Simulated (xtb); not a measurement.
# Si2H4O2F2 (SMILES O[SiH](F)[SiH](O)F): GFN2-xTB

Wanted: an optimisation with harmonic vibrations of Si2H4O2F2. 

Program for the calculation: xtb 6.7.1.

3 further runs of the same task are left out: 3 set aside as unsound or not needed.

### 1 The structure to begin with

Si2H4O2F2 has 10 atoms, charge 0, and is taken as a singlet. As SMILES, `O[SiH](F)[SiH](O)F`. All atoms were displaced at random from a relaxed shape. The run starts from this shape.

Bond lengths: O1–Si2 1.491 Å, Si2–F3 1.648 Å, Si2–Si4 2.415 Å, Si4–O5 1.713 Å, Si4–F6 1.644 Å, O1–H7 1.104 Å, Si2–H8 1.462 Å, Si4–H9 1.394 Å, O5–H10 0.877 Å. Some angles: O1–Si2–F3 110.1°, O1–Si2–Si4 111.7°, F3–Si2–Si4 103.8°, Si2–Si4–O5 104.1°, Si2–Si4–F6 108.2°, O5–Si4–F6 109.7°, O1–Si2–H8 110.0°, F3–Si2–H8 108.0°, Si4–Si2–H8 113.0°, Si2–O1–H7 120.1°.

### 2 An optimisation with harmonic vibrations at GFN2-xTB

Contents of xcontrol:

```
$chrg 0
$spin 0
$end
```

Contents of struc.xyz:

```xyz
10
start
O     -1.53758     0.19608    -1.23764
Si    -0.05911     0.00850    -1.26600
F      0.31430    -1.43617    -1.96564
Si     0.85954    -0.17310     0.95968
O     -0.46619     0.17151     1.98799
F      2.01161     0.98698     1.13459
H     -2.16593    -0.45483    -0.60510
H      0.56395     1.06909    -2.05638
H      1.37358    -1.39963     1.37661
H     -0.93930     0.89450     1.84047
```

On the command line:

```bash
$ xtb struc.xyz --gfn2 --ohess normal --input xcontrol > run.log
```

The log of the run:

```text
* xtb version 6.7.1
[...]
          :  # basis functions                  40          :
[...]
          :  # electrons                        38          :
[...]
          :  Hamiltonian                  GFN2-xTB          :
[...]
          :  net charge                          0          :
          :  unpaired electrons                  0          :
[...]
   *** convergence criteria satisfied after 12 iterations ***
[...]
   *** GEOMETRY OPTIMIZATION CONVERGED AFTER 24 ITERATIONS ***
[...]
   *** convergence criteria satisfied after 3 iterations ***
[...]
         ::                     SUMMARY                     ::
         :::::::::::::::::::::::::::::::::::::::::::::::::::::
         :: total energy             -23.327766871537 Eh    ::
         :: gradient norm              0.000806878475 Eh/a0 ::
         :: HOMO-LUMO gap              4.555142118128 eV    ::
         ::.................................................::
         :: SCC energy               -23.441517911987 Eh    ::
         :: -> isotropic ES            0.095493195372 Eh    ::
         :: -> anisotropic ES         -0.001134534867 Eh    ::
         :: -> anisotropic XC         -0.002505407158 Eh    ::
         :: -> dispersion             -0.005885995466 Eh    ::
         :: repulsion energy           0.113751040450 Eh    ::
         :: add. restraining           0.000000000000 Eh    ::
         :: total charge              -0.000000000000 e     ::
         :::::::::::::::::::::::::::::::::::::::::::::::::::::
[...]
        19        2.0000           -0.3826560             -10.4126 (HOMO)
        20                         -0.2152576              -5.8575 (LUMO)
[...]
     #   Z          covCN         q      C6AA      α(0)
     1   8 O        1.576    -0.486    22.633     6.420
     2  14 Si       3.349     0.534   111.635    21.099
     3   9 F        0.705    -0.306    12.406     4.159
     4  14 Si       3.349     0.534   111.634    21.099
     5   8 O        1.576    -0.485    22.630     6.419
     6   9 F        0.705    -0.306    12.402     4.158
     7   1 H        0.808     0.311     0.688     1.303
     8   1 H        0.920    -0.053     4.169     3.193
     9   1 H        0.920    -0.053     4.163     3.191
    10   1 H        0.808     0.311     0.689     1.304
[...]
molecular dipole:
                 x           y           z       tot (Debye)
 q only:       -0.744       0.128       0.276
   full:       -0.899       0.156       0.332       2.468
molecular quadrupole (traceless):
[...]
          | TOTAL ENERGY              -23.327766871537 Eh   |
          | TOTAL ENTHALPY            -23.268186998018 Eh   |
          | TOTAL FREE ENERGY         -23.313592237173 Eh   |
          | GRADIENT NORM               0.000806882241 Eh/α |
[...]
```

Standard error:

```text
normal termination of xtb
```

Wall time 1.7 s (1 thread of Intel Xeon at 2.50GHz (Skylake/Cascade Lake), shared host).

### 3 Summary of results

Level: GFN2-xTB.

```
                      quantity          value
       total energy at the end   -23.32777 Eh
                 dipole moment         2.47 D
                   HOMO energy      -10.41 eV
                   LUMO energy       -5.86 eV
                 HOMO–LUMO gap        4.56 eV
             dispersion energy  -15.45 kJ/mol
mean polarisability (D4 model)     72.3 bohr³
    lowest harmonic wavenumber        23 cm⁻¹
   highest harmonic wavenumber      3682 cm⁻¹
             zero-point energy   128.2 kJ/mol
```

In words: At the final geometry: Bond lengths: O1–Si2 1.619 Å, Si2–F3 1.620 Å, Si2–Si4 2.282 Å, Si4–O5 1.620 Å, Si4–F6 1.619 Å, O1–H7 0.952 Å, Si2–H8 1.456 Å, Si4–H9 1.456 Å, O5–H10 0.952 Å. Some angles: O1–Si2–F3 106.0°, O1–Si2–Si4 114.0°, F3–Si2–Si4 106.4°, Si2–Si4–O5 114.0°, Si2–Si4–F6 106.4°, O5–Si4–F6 106.1°, O1–Si2–H8 101.8°, F3–Si2–H8 105.4°, Si4–Si2–H8 122.0°, Si2–O1–H7 124.0°. All 24 modes are real, though the softest (23 cm⁻¹) is within numerical noise. Mulliken charges run from -0.49 on O1 to +0.53 on Si2.
